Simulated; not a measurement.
# GaAs3: one candidate structure, part 2 of 3

Aim: relax GaAs3 from this start, anti-Na3As type (P6_3/mmc, No. 194), and see where it ends.

DFT PBE, scalar-relativistic, plane waves, PAW. Earlier steps stand in the parts before.

**4. Relaxing cell and atoms**


Input file input.yaml:

```yaml
crystal:
  lattice:
    - [4.0353594822, 0.0, 0.0]
    - [-2.0176797411, 3.494723825, 0.0]
    - [0.0, 0.0, 13.9714199798]
  atoms:
    - { symbol: Ga, position: [0.3333333333, 0.6666666667, 0.25] }
    - { symbol: Ga, position: [0.6666666667, 0.3333333333, 0.75] }
    - { symbol: As, position: [0.0, 0.0, 0.25] }
    - { symbol: As, position: [0.0, 0.0, 0.75] }
    - { symbol: As, position: [0.3333333333, 0.6666666667, 0.5447200941] }
    - { symbol: As, position: [0.6666666667, 0.3333333333, 0.0447200941] }
    - { symbol: As, position: [0.3333333333, 0.6666666667, 0.9552799059] }
    - { symbol: As, position: [0.6666666667, 0.3333333333, 0.4552799059] }
basis:
  ecutwfc: 420
kpoints:
  mp_grid: { grid: [12, 12, 4] }
hamiltonian:
  xc: pbe
scf:
  occupations: { method: gaussian, width: 0.1 }
output:
  forces: true
  stress: true
  eigenvalues: true
relax:
  adjacent_minimum: "off"
  f_tol: 0.01
  max_steps: 80
  cell: { stress_tol: 0.05 }
```

Started as:

```console
$ dft run input.yaml --threads 1 --pin off --max-ram 2560MiB --backend cpu --events-out ev --progress --plain --runs-dir out
```

The log of the run:

```text
Warning: RAYON_NUM_THREADS=1 ignored (pool sized by the plan → 1); use --threads N
Engine: dft, x86_64-unknown-linux-gnu
Pseudopotentials: kind: paw
Pseudopotential: Ga, paw, valence charge 13, recommended cutoff 420 eV (normal), Ga.paw
Pseudopotential: As, paw, valence charge 15, recommended cutoff 420 eV (normal), As.paw
Functional definition: PBE
  parameter kappa = 0.804
  parameter beta = 0.06672455060314922
  exchange = pbe_x(kappa = kappa, mu = beta*pi^2/3)
  correlation = pbe_c(beta = beta)
Crystal: 8 atoms, lattice volume = 197.031 Å³
Basis set: ecut = 420 eV, 3875 PW (Γ), exchange–correlation on 54×54×192 points (8 copies of the dense FFT grid, shifted against one another)
Bands: 70, of which v1, the nominal top of the filled ones, is band 58 counted from 1 (57 counted from 0)
Symmetry: 24 space group operations
Space group: P63/mmc (ITA 194), of the structure as read, at distance tolerance 5.8e-5 Å
k-points: 57 of 576
Non-local potential: Ga, projectors of the file, l = 0: 2, l = 1: 2, l = 2: 3, l = 3: 1
Non-local potential: As, projectors of the file, l = 0: 2, l = 1: 2, l = 2: 3, l = 3: 1
PAW form: soft (Blöchl's): semilocal exchange-correlation on the pseudo side does not see the compensation charge
PAW one-centre angular grid: Ga, 590 points (default); XC on 64 Gauss nodes
PAW one-centre angular grid: As, 590 points (default); XC on 64 Gauss nodes
Initial density: superposition of atomic densities (neutral atoms: chi_scale 0, normalization atom), corrected by the library's trained network
Initial wavefunctions: pseudopotential atomic-orbital guess
Functional: x = pbe(κ = 0.804, μ = 0.2195149727645171), c = pbe(β = 0.06672455060314922)
SCF iter   1: F=—  HF=-36701.773772 eV  |F-HF|=—  |Δ(HF+E_count)|=         —  Δρ=1.67e-3  dr2=4.17e-3  ethr=1.77e-3  ⟨swp⟩=6.3  Hψ=14437  notcnv=0
preconditioner: auto → LDOS  [metal: Δε(μ)=0.093 eV  Ē_g=12.180 eV  σ=0.100 eV  W_gap=0.48  n_scr=52 (ndim 8)  ℏωp=19.8 eV  f_vac=0.018  D(μ)=0.51/eV (n_scr^D=2)  β→1.0]
SCF iter   2: F=—  HF=-36701.775567 eV  |F-HF|=—  |Δ(HF+E_count)|=   1.79e-3  Δρ=8.76e-4  dr2=1.93e-3  ethr=3.59e-6  ⟨swp⟩=2.0  Hψ=6226  notcnv=0
SCF iter   3: F=—  HF=-36701.774880 eV  |F-HF|=—  |Δ(HF+E_count)|=   6.87e-4  Δρ=3.86e-4  dr2=3.66e-4  ethr=1.66e-6  ⟨swp⟩=2.0  Hψ=5355  notcnv=0
SCF iter   4: F=—  HF=-36701.774688 eV  |F-HF|=—  |Δ(HF+E_count)|=   1.92e-4  Δρ=9.33e-5  dr2=3.05e-5  ethr=3.15e-7  ⟨swp⟩=2.0  Hψ=5348  notcnv=0
SCF iter   5: F=—  HF=-36701.774662 eV  |F-HF|=—  |Δ(HF+E_count)|=   2.68e-5  Δρ=2.42e-5  dr2=9.25e-7  ethr=2.63e-8  ⟨swp⟩=2.0  Hψ=5349  notcnv=0
SCF iter   6: F=-36701.774661 eV  HF=-36701.774661 eV  |F-HF|=6.59e-8  |Δ(HF+E_count)|=   2.37e-7  Δρ=3.80e-6  dr2=9.37e-8  ethr=8.62e-11  ⟨swp⟩=7.3  Hψ=19205  notcnv=0
SCF 1 converged in 6 iterations: F = -36701.774661 eV  dr2 = 9.37e-8
relax step   1: F+E_penalty+E_count = -36701.77466134 eV  Δ(F+E_penalty+E_count) = +0.000e0 eV  max|allowed force component| = 2.743e-2 eV/Å  Δτ_max = 0.0000 Å  P = -0.050 GPa  Ω = 197.031 Å³  (6 SCF iters, dr2 threshold 1.00e-7 eV, accepted)
Crystal: 8 atoms, lattice volume = 198.321 Å³
Basis set: ecut = 420 eV, 3887 PW (Γ), exchange–correlation on 54×54×192 points (8 copies of the dense FFT grid, shifted against one another)
Initial density: handed on by an earlier stage of this run
Initial wavefunctions: those handed on with the density
iter 1 solved again at ethr=4.06e-7 eV; its pass at ethr=3.10e-3 eV (dr2=4.71e-4 eV) is discarded
SCF iter   1: F=—  HF=-36701.776036 eV  |F-HF|=—  |Δ(HF+E_count)|=         —  Δρ=5.63e-4  dr2=4.49e-4  ethr=4.06e-7  ⟨swp⟩=3.0  Hψ=17208  notcnv=0
preconditioner: auto → LDOS  [metal: Δε(μ)=0.097 eV  Ē_g=12.162 eV  σ=0.100 eV  W_gap=0.48  n_scr=52 (ndim 8)  ℏωp=19.7 eV  f_vac=0.016  D(μ)=0.50/eV (n_scr^D=2)  β→1.0]
SCF iter   2: F=—  HF=-36701.776015 eV  |F-HF|=—  |Δ(HF+E_count)|=   2.08e-5  Δρ=2.68e-4  dr2=2.05e-4  ethr=3.87e-7  ⟨swp⟩=2.0  Hψ=7306  notcnv=0
SCF iter   3: F=—  HF=-36701.775926 eV  |F-HF|=—  |Δ(HF+E_count)|=   8.92e-5  Δρ=7.33e-5  dr2=1.15e-5  ethr=1.77e-7  ⟨swp⟩=2.0  Hψ=7302  notcnv=0
SCF iter   4: F=—  HF=-36701.775911 eV  |F-HF|=—  |Δ(HF+E_count)|=   1.42e-5  Δρ=2.07e-5  dr2=5.43e-7  ethr=9.94e-9  ⟨swp⟩=2.0  Hψ=5591  notcnv=0
SCF iter   5: F=-36701.775911 eV  HF=-36701.775911 eV  |F-HF|=8.38e-9  |Δ(HF+E_count)|=   1.28e-7  Δρ=4.59e-6  dr2=1.97e-8  ethr=4.90e-11  ⟨swp⟩=3.3  Hψ=16694  notcnv=0
SCF 2 converged in 5 iterations: F = -36701.775911 eV  dr2 = 1.97e-8
relax step   2: F+E_penalty+E_count = -36701.77591133 eV  Δ(F+E_penalty+E_count) = -1.250e-3 eV  max|allowed force component| = 4.732e-2 eV/Å  Δτ_max = 0.0090 Å  P = -0.042 GPa  Ω = 198.321 Å³  energy of the carried Pulay correction = -2.071e-4 eV  (5 SCF iters, dr2 threshold 5.68e-8 eV, accepted)
Crystal: 8 atoms, lattice volume = 199.441 Å³
Basis set: ecut = 420 eV, 3899 PW (Γ), exchange–correlation on 54×54×192 points (8 copies of the dense FFT grid, shifted against one another)
iter 1 solved again at ethr=1.32e-6 eV; its pass at ethr=3.10e-3 eV (dr2=1.53e-3 eV) is discarded
SCF iter   1: F=—  HF=-36701.777341 eV  |F-HF|=—  |Δ(HF+E_count)|=         —  Δρ=9.18e-4  dr2=1.55e-3  ethr=1.32e-6  ⟨swp⟩=2.0  Hψ=20244  notcnv=0
preconditioner: auto → LDOS  [metal: Δε(μ)=0.096 eV  Ē_g=12.192 eV  σ=0.100 eV  W_gap=0.49  n_scr=52 (ndim 8)  ℏωp=19.7 eV  f_vac=0.015  D(μ)=0.47/eV (n_scr^D=2)  β→1.0]
SCF iter   2: F=—  HF=-36701.777432 eV  |F-HF|=—  |Δ(HF+E_count)|=   9.16e-5  Δρ=4.50e-4  dr2=6.44e-4  ethr=1.32e-6  ⟨swp⟩=3.0  Hψ=8234  notcnv=0
SCF iter   3: F=—  HF=-36701.777166 eV  |F-HF|=—  |Δ(HF+E_count)|=   2.66e-4  Δρ=1.87e-4  dr2=7.73e-5  ethr=5.55e-7  ⟨swp⟩=2.0  Hψ=6161  notcnv=0
SCF iter   4: F=—  HF=-36701.777102 eV  |F-HF|=—  |Δ(HF+E_count)|=   6.43e-5  Δρ=3.13e-5  dr2=2.92e-6  ethr=6.67e-8  ⟨swp⟩=2.0  Hψ=5939  notcnv=0
SCF iter   5: F=—  HF=-36701.777102 eV  |F-HF|=—  |Δ(HF+E_count)|=   5.57e-7  Δρ=9.01e-6  dr2=1.11e-7  ethr=1.21e-10  ⟨swp⟩=4.1  Hψ=18275  notcnv=0
SCF iter   6: F=-36701.777102 eV  HF=-36701.777102 eV  |F-HF|=2.63e-9  |Δ(HF+E_count)|=   1.72e-8  Δρ=1.85e-6  dr2=3.66e-9  ethr=9.56e-11  ⟨swp⟩=4.7  Hψ=14697  notcnv=0
SCF 3 converged in 6 iterations: F = -36701.777102 eV  dr2 = 3.66e-9
relax step   3: F+E_penalty+E_count = -36701.77710154 eV  Δ(F+E_penalty+E_count) = -1.190e-3 eV  max|allowed force component| = 4.272e-2 eV/Å  Δτ_max = 0.0059 Å  P = +0.378 GPa  Ω = 199.441 Å³  energy of the carried Pulay correction = -3.859e-4 eV  (6 SCF iters, dr2 threshold 1.40e-7 eV, accepted)
Crystal: 8 atoms, lattice volume = 200.920 Å³
Basis set: ecut = 420 eV, 3901 PW (Γ), exchange–correlation on 54×54×192 points (8 copies of the dense FFT grid, shifted against one another)
iter 1 solved again at ethr=3.83e-7 eV; its pass at ethr=3.10e-3 eV (dr2=4.44e-4 eV) is discarded
SCF iter   1: F=—  HF=-36701.778628 eV  |F-HF|=—  |Δ(HF+E_count)|=         —  Δρ=2.67e-4  dr2=4.27e-4  ethr=3.83e-7  ⟨swp⟩=2.0  Hψ=16512  notcnv=0
preconditioner: auto → LDOS  [insulator: Δε(μ)=0.114 eV  Ē_g=12.171 eV  σ=0.100 eV  W_gap=0.57  n_scr=52 (ndim 8)  ℏωp=19.6 eV  f_vac=0.018  D(μ)=0.43/eV (n_scr^D=2)  ε∞_Penn≈3.6  β→1.0]
SCF iter   2: F=—  HF=-36701.778705 eV  |F-HF|=—  |Δ(HF+E_count)|=   7.78e-5  Δρ=2.60e-4  dr2=8.14e-4  ethr=3.68e-7  ⟨swp⟩=2.0  Hψ=5503  notcnv=0
SCF iter   3: F=—  HF=-36701.778491 eV  |F-HF|=—  |Δ(HF+E_count)|=   2.15e-4  Δρ=5.57e-5  dr2=2.13e-5  ethr=3.68e-7  ⟨swp⟩=2.0  Hψ=4918  notcnv=0
SCF iter   4: F=-36701.778484 eV  HF=-36701.778485 eV  |F-HF|=6.18e-7  |Δ(HF+E_count)|=   5.98e-6  Δρ=1.02e-5  dr2=4.23e-7  ethr=4.53e-10  ⟨swp⟩=4.2  Hψ=19213  notcnv=0
SCF 4 converged in 4 iterations: F = -36701.778484 eV  dr2 = 4.23e-7
relax step   4: F+E_penalty+E_count = -36701.77848436 eV  Δ(F+E_penalty+E_count) = -1.383e-3 eV  max|allowed force component| = 7.246e-3 eV/Å  Δτ_max = 0.0007 Å  P = +0.034 GPa  Ω = 200.920 Å³  energy of the carried Pulay correction = -6.207e-4 eV  (4 SCF iters, dr2 threshold 5.25e-7 eV, accepted)
Crystal: 8 atoms, lattice volume = 201.349 Å³
iter 1 solved again at ethr=3.05e-8 eV; its pass at ethr=3.10e-3 eV (dr2=3.54e-5 eV) is discarded
SCF iter   1: F=—  HF=-36701.778483 eV  |F-HF|=—  |Δ(HF+E_count)|=         —  Δρ=1.08e-4  dr2=3.63e-5  ethr=3.05e-8  ⟨swp⟩=3.0  Hψ=19329  notcnv=0
preconditioner: auto → LDOS  [insulator: Δε(μ)=0.121 eV  Ē_g=12.171 eV  σ=0.100 eV  W_gap=0.60  n_scr=52 (ndim 8)  ℏωp=19.6 eV  f_vac=0.017  D(μ)=0.41/eV (n_scr^D=2)  ε∞_Penn≈3.6  β→1.0]
SCF iter   2: F=—  HF=-36701.778445 eV  |F-HF|=—  |Δ(HF+E_count)|=   3.80e-5  Δρ=7.65e-5  dr2=5.06e-5  ethr=3.05e-8  ⟨swp⟩=2.0  Hψ=5603  notcnv=0
SCF iter   3: F=—  HF=-36701.778427 eV  |F-HF|=—  |Δ(HF+E_count)|=   1.80e-5  Δρ=2.13e-5  dr2=1.99e-6  ethr=3.05e-8  ⟨swp⟩=2.0  Hψ=5592  notcnv=0
SCF iter   4: F=—  HF=-36701.778461 eV  |F-HF|=—  |Δ(HF+E_count)|=   3.38e-5  Δρ=4.47e-6  dr2=4.19e-8  ethr=1.72e-9  ⟨swp⟩=2.0  Hψ=5592  notcnv=0
SCF iter   5: F=—  HF=-36701.778461 eV  |F-HF|=—  |Δ(HF+E_count)|=   2.14e-8  Δρ=8.12e-7  dr2=1.72e-9  ethr=3.61e-11  ⟨swp⟩=2.0  Hψ=6877  notcnv=0
SCF iter   6: F=—  HF=-36701.778461 eV  |F-HF|=—  |Δ(HF+E_count)|=  4.80e-10  Δρ=2.18e-7  dr2=8.05e-11  ethr=1.00e-12  ⟨swp⟩=3.0  Hψ=17010  notcnv=0
SCF iter   7: F=-36701.778461 eV  HF=-36701.778461 eV  |F-HF|=8.73e-11  |Δ(HF+E_count)|=  5.82e-11  Δρ=1.60e-7  dr2=7.00e-11  ethr=1.00e-12  ⟨swp⟩=5.0  Hψ=14123  notcnv=0
SCF 5 converged in 7 iterations: F = -36701.778461 eV  dr2 = 7.00e-11
relax step   5: F+E_penalty+E_count = -36701.77846070 eV  Δ(F+E_penalty+E_count) = +2.366e-5 eV  max|allowed force component| = 1.789e-4 eV/Å  Δτ_max = 0.0008 Å  P = -0.000 GPa  Ω = 201.349 Å³  energy of the carried Pulay correction = -6.883e-4 eV  (7 SCF iters, accepted)
Basis set: ecut = 420 eV, 3901 PW (Γ), exchange–correlation on 54×54×200 points (8 copies of the dense FFT grid, shifted against one another)
Initial wavefunctions: pseudopotential atomic-orbital guess (no wavefunctions were taken with the density)
iter 1 solved again at ethr=4.03e-8 eV; its pass at ethr=3.10e-3 eV (dr2=4.67e-5 eV) is discarded
SCF iter   1: F=—  HF=-36701.776951 eV  |F-HF|=—  |Δ(HF+E_count)|=         —  Δρ=2.62e-4  dr2=3.16e-6  ethr=4.03e-8  ⟨swp⟩=3.1  Hψ=23702  notcnv=0
preconditioner: auto → LDOS  [insulator: Δε(μ)=0.121 eV  Ē_g=12.173 eV  σ=0.100 eV  W_gap=0.60  n_scr=52 (ndim 8)  ℏωp=19.6 eV  f_vac=0.017  D(μ)=0.41/eV (n_scr^D=2)  ε∞_Penn≈3.6  β→1.0]
SCF iter   2: F=—  HF=-36701.779298 eV  |F-HF|=—  |Δ(HF+E_count)|=   2.35e-3  Δρ=1.31e-5  dr2=2.76e-7  ethr=2.73e-9  ⟨swp⟩=2.0  Hψ=7313  notcnv=0
SCF iter   3: F=—  HF=-36701.779297 eV  |F-HF|=—  |Δ(HF+E_count)|=   5.02e-7  Δρ=1.19e-5  dr2=2.20e-7  ethr=2.38e-10  ⟨swp⟩=2.1  Hψ=7306  notcnv=0
SCF iter   4: F=—  HF=-36701.779298 eV  |F-HF|=—  |Δ(HF+E_count)|=   2.76e-7  Δρ=3.08e-6  dr2=1.48e-8  ethr=1.90e-10  ⟨swp⟩=2.0  Hψ=5538  notcnv=0
SCF iter   5: F=—  HF=-36701.779298 eV  |F-HF|=—  |Δ(HF+E_count)|=   7.86e-9  Δρ=9.56e-7  dr2=1.79e-9  ethr=1.27e-11  ⟨swp⟩=2.0  Hψ=7295  notcnv=0
SCF iter   6: F=-36701.779298 eV  HF=-36701.779298 eV  |F-HF|=1.46e-11  |Δ(HF+E_count)|=  6.26e-10  Δρ=1.40e-7  dr2=2.62e-11  ethr=1.00e-12  ⟨swp⟩=3.0  Hψ=15598  notcnv=0
SCF 6 converged in 6 iterations: F = -36701.779298 eV  dr2 = 2.62e-11
relax step   6: F+E_penalty+E_count = -36701.77929758 eV  Δ(F+E_penalty+E_count) = -8.369e-4 eV  max|allowed force component| = 2.023e-4 eV/Å  Δτ_max = 0.0000 Å  P = +0.002 GPa  Ω = 201.349 Å³  stress off target by 1.04e-2 GPa  SCF on the basis re-selected at this cell (its energy is not comparable with the rows above)  (6 SCF iters)
basis re-selected at this cell: Δ(F+E_penalty+E_count) = -8.369e-4 eV, ΔP = +0.002 GPa vs the last step (what re-selecting the basis moved, of the pressure what is left beyond the Pulay correction that the steps carried, after the strain that the cell walked since its last selection, with what the two solves' SCF thresholds leave and, on support functions, any second-order correction that the steps lacked; it is no measure of the basis error at this ecutwfc). The dense FFT grid was sized anew with the basis: this SCF ran on 27×27×100 points, the steps before it on 27×27×96, so part of this shift can come from that change (see relax.cell in the input reference). This SCF's stress stands 1.04e-2 GPa from its target on what of the cell is left free (relax.cell.stress_tol is 5.00e-2 GPa) and its largest allowed force component is 2.02e-4 eV/Å (relax.f_tol is 1.00e-2 eV/Å): within both
SCF converged after 6 iterations
Free energy (F): -36701.779298 eV
Harris-Foulkes:  -36701.779298 eV  (|F-HF|=1.46e-11)
Internal energy: -36701.777247 eV  (E = F + TS)
E sigma→0 (E₀):  -36701.778272 eV
Entropy (-TS):   -0.002051 eV (-0.256 meV/atom)
Fermi energy:    8.040700 eV
--- Per-component energies (eV) ---
  E_band       = -1764.298519
  E_kinetic    = 840.520983
  E_local      = -15582.707170  (includes V_loc(G=0)·N_el)
  E_nonlocal   = -3176.733521
  E_hartree    = 8080.989569
  E_xc         = -609.624997
  E_vxc        = -585.751582  (∫ρ·V_xc dr)
  E_paw        = -14983.507073  (= ΣΔE_a)
  E_vpaw       = 578.393392  (= ΣTr[D̂ρ^β])
  E_aug_tail   = -0.000130  (compensation charges beyond the density's cutoff)
  E_ewald      = -11270.714907
  E_smearing   = -0.002051  (= −TS)
  E_closure    = 0.000000  (closes the sum)
  Σ components = -36701.779298   (vs F -36701.779298, Δ=0.00e0)
--- Forces (eV/Å), atoms counted from 1 ---
  atom   1  Ga     0.00000000     0.00000000     0.00000000
  atom   2  Ga     0.00000000    -0.00000000    -0.00000000
  atom   3  As    -0.00000000    -0.00000000    -0.00000000
  atom   4  As    -0.00000000     0.00000000     0.00000000
  atom   5  As     0.00000000     0.00000000     0.00020225
  atom   6  As     0.00000000    -0.00000000     0.00020225
  atom   7  As     0.00000000     0.00000000    -0.00020225
  atom   8  As    -0.00000000    -0.00000000    -0.00020225
  max |Σ_I F_I| component: 1.73e-17 eV/Å
--- Stress (GPa, compression-positive) ---
       -0.002098      -0.000000       0.000000
        0.000000      -0.002098       0.000000
        0.000000       0.000000       0.010379
  P = ⅓ Tr σ = 0.0021 GPa (0.021 kbar)
--- Band table (eV; the first three rows and the last of 57) ---
  k-point 0: bands = ["-28.1437", "-28.1437", "-28.1437", "-28.1437", "-28.1209", "-28.1209", "-28.1209", "-28.1209", "-28.0784", "-28.0784", "-28.0737", "-28.0737", "-28.0737", "-28.0737", "-28.0556", "-28.0556", "-28.0459", "-28.0459", "-28.0459", "-28.0459", "-27.9251", "-27.9251", "-27.9251", "-27.9251", "-27.8457", "-27.8457", "-27.8457", "-27.8457", "-27.8374", "-27.8374", "-7.9892", "-7.9892", "-7.8688", "-7.8688", "-7.8688", "-7.8688", "-7.7960", "-7.7960", "-7.7960", "-7.7960", "-5.5057", "-5.3273", "-4.8155", "-4.5353", "-0.1615", "0.2097", "4.1888", "4.8111", "6.1134", "6.1134", "6.1284", "6.1284", "6.1390", "6.1390", "6.1448", "6.1448", "6.7968", "6.8607", "7.9234", "7.9861", "8.4025", "8.8919", "9.4930", "9.4930", "9.5716", "9.5716", "11.5400", "11.5400", "11.6304", "11.6304"]
  k-point 1: bands = ["-28.1437", "-28.1437", "-28.1437", "-28.1437", "-28.1209", "-28.1209", "-28.1209", "-28.1209", "-28.0784", "-28.0784", "-28.0737", "-28.0737", "-28.0737", "-28.0737", "-28.0556", "-28.0556", "-28.0459", "-28.0459", "-28.0459", "-28.0459", "-27.9251", "-27.9251", "-27.9251", "-27.9251", "-27.8457", "-27.8457", "-27.8457", "-27.8457", "-27.8374", "-27.8374", "-7.9892", "-7.9892", "-7.8688", "-7.8688", "-7.8688", "-7.8688", "-7.7960", "-7.7960", "-7.7960", "-7.7960", "-5.4859", "-5.3631", "-4.7654", "-4.5707", "-0.1101", "0.1519", "4.2795", "4.7184", "6.1155", "6.1155", "6.1261", "6.1261", "6.1399", "6.1399", "6.1440", "6.1440", "6.8045", "6.8492", "7.9246", "7.9614", "8.4968", "8.8341", "9.5044", "9.5044", "9.5599", "9.5599", "11.5525", "11.5525", "11.6164", "11.6164"]
  k-point 2: bands = ["-28.1437", "-28.1437", "-28.1437", "-28.1437", "-28.1209", "-28.1209", "-28.1209", "-28.1209", "-28.0784", "-28.0784", "-28.0737", "-28.0737", "-28.0737", "-28.0737", "-28.0556", "-28.0556", "-28.0459", "-28.0459", "-28.0459", "-28.0459", "-27.9251", "-27.9251", "-27.9251", "-27.9251", "-27.8457", "-27.8457", "-27.8457", "-27.8457", "-27.8374", "-27.8374", "-7.9892", "-7.9892", "-7.8688", "-7.8688", "-7.8688", "-7.8688", "-7.7960", "-7.7960", "-7.7960", "-7.7960", "-5.4316", "-5.4316", "-4.6616", "-4.6616", "0.0177", "0.0177", "4.4979", "4.4979", "6.1208", "6.1208", "6.1208", "6.1208", "6.1419", "6.1419", "6.1419", "6.1419", "6.8251", "6.8251", "7.9338", "7.9338", "8.6810", "8.6810", "9.5320", "9.5320", "9.5320", "9.5320", "11.5838", "11.5838", "11.5838", "11.5838"]
  k-point 56: bands = ["-28.1494", "-28.1494", "-28.1129", "-28.1129", "-28.1129", "-28.1129", "-28.0933", "-28.0933", "-28.0917", "-28.0917", "-28.0901", "-28.0901", "-28.0901", "-28.0901", "-28.0554", "-28.0554", "-28.0554", "-28.0554", "-28.0488", "-28.0488", "-27.9251", "-27.9251", "-27.9250", "-27.9250", "-27.8461", "-27.8461", "-27.8459", "-27.8459", "-27.8360", "-27.8360", "-7.9448", "-7.9448", "-7.8670", "-7.8670", "-7.8113", "-7.8113", "-7.8113", "-7.8113", "-7.8033", "-7.8033", "-3.0279", "-3.0279", "-2.7953", "-2.7953", "-2.7841", "-2.7841", "0.3195", "0.3195", "2.8231", "2.8231", "3.2744", "3.2744", "5.2860", "5.2860", "5.4654", "5.4654", "6.6435", "6.6435", "9.0032", "9.0032", "10.2064", "10.2064", "10.6836", "10.6836", "11.5663", "11.5663", "12.5313", "12.5313", "14.0142", "14.0142"]
--- Relaxed structure (5 steps of the walk, 5 accepted, 1 SCFs on fresh bases) ---
  F+E_penalty+E_count = -36701.77929758 eV   max|allowed force component| = 2.023e-4 eV/Å   (the final SCF, on the basis selected at the relaxed cell)
  cell:  # Å, volume = 201.3486 Å³
    - [4.018650662703351, -5.431453654533022e-33, 4.006810073016164e-34]
    - [-2.0093253313516755, 3.4802535628362707, 1.7274368915555136e-33]
    - [1.3872574811794239e-33, 7.706986006552355e-33, 14.396521680354658]
  atoms:
    - { symbol: Ga, position: [0.3333333333333333, 0.6666666666666666, 0.25] }
    - { symbol: Ga, position: [0.6666666666666666, 0.3333333333333333, 0.7499999999999998] }
    - { symbol: As, position: [-1.9983837080280642e-32, -1.0218246946092587e-32, 0.25] }
    - { symbol: As, position: [2.1160356672602063e-32, 7.41683991817507e-33, 0.7499999999999998] }
    - { symbol: As, position: [0.3333333333333333, 0.6666666666666666, 0.5435419498234775] }
    - { symbol: As, position: [0.6666666666666666, 0.3333333333333333, 0.0435419498234776] }
    - { symbol: As, position: [0.3333333333333333, 0.6666666666666666, 0.9564580501765224] }
    - { symbol: As, position: [0.6666666666666666, 0.3333333333333333, 0.45645805017652247] }
```

It took 2.1 min on 1 thread of Intel Xeon 6975P-C (Granite Rapids), shared host; peak memory 0.84 GiB.

Step by step:

| step | energy from step 1 (eV/cell) | largest force component (eV/Å) | pressure (GPa) | volume (Å³) |
| --- | --- | --- | --- | --- |
| 1 | 0.0000 | 0.0274 | -0.05 | 197.03 |
| 2 | -0.0012 | 0.0473 | -0.04 | 198.32 |
| 3 | -0.0024 | 0.0427 | 0.38 | 199.44 |
| 4 | -0.0038 | 0.0072 | 0.03 | 200.92 |
| 5 | -0.0038 | 0.0002 | 0.00 | 201.35 |
| 6 | -0.0046 | 0.0002 | 0.00 | 201.35 |

Step 1 is the start. Step 6 repeats the geometry before it on a plane-wave basis chosen anew for that cell, so its energy need not be comparable with the rows above.

|  | before | after | change |
| --- | --- | --- | --- |
| a (Å) | 4.035 | 4.019 | -0.4 % |
| b (Å) | 4.035 | 4.019 | -0.4 % |
| c (Å) | 13.971 | 14.397 | +3.0 % |
| volume (Å³/atom) | 24.63 | 25.17 | +2.2 % |
| shortest distance (Å) | 2.330 | 2.320 | -0.4 % |
| space group (0.01 Å) | P6_3/mmc | P6_3/mmc | same |

Forces and stress were held to the start's 24 operations: a distortion of lower symmetry was not tested.

[end of part 2 of 3]
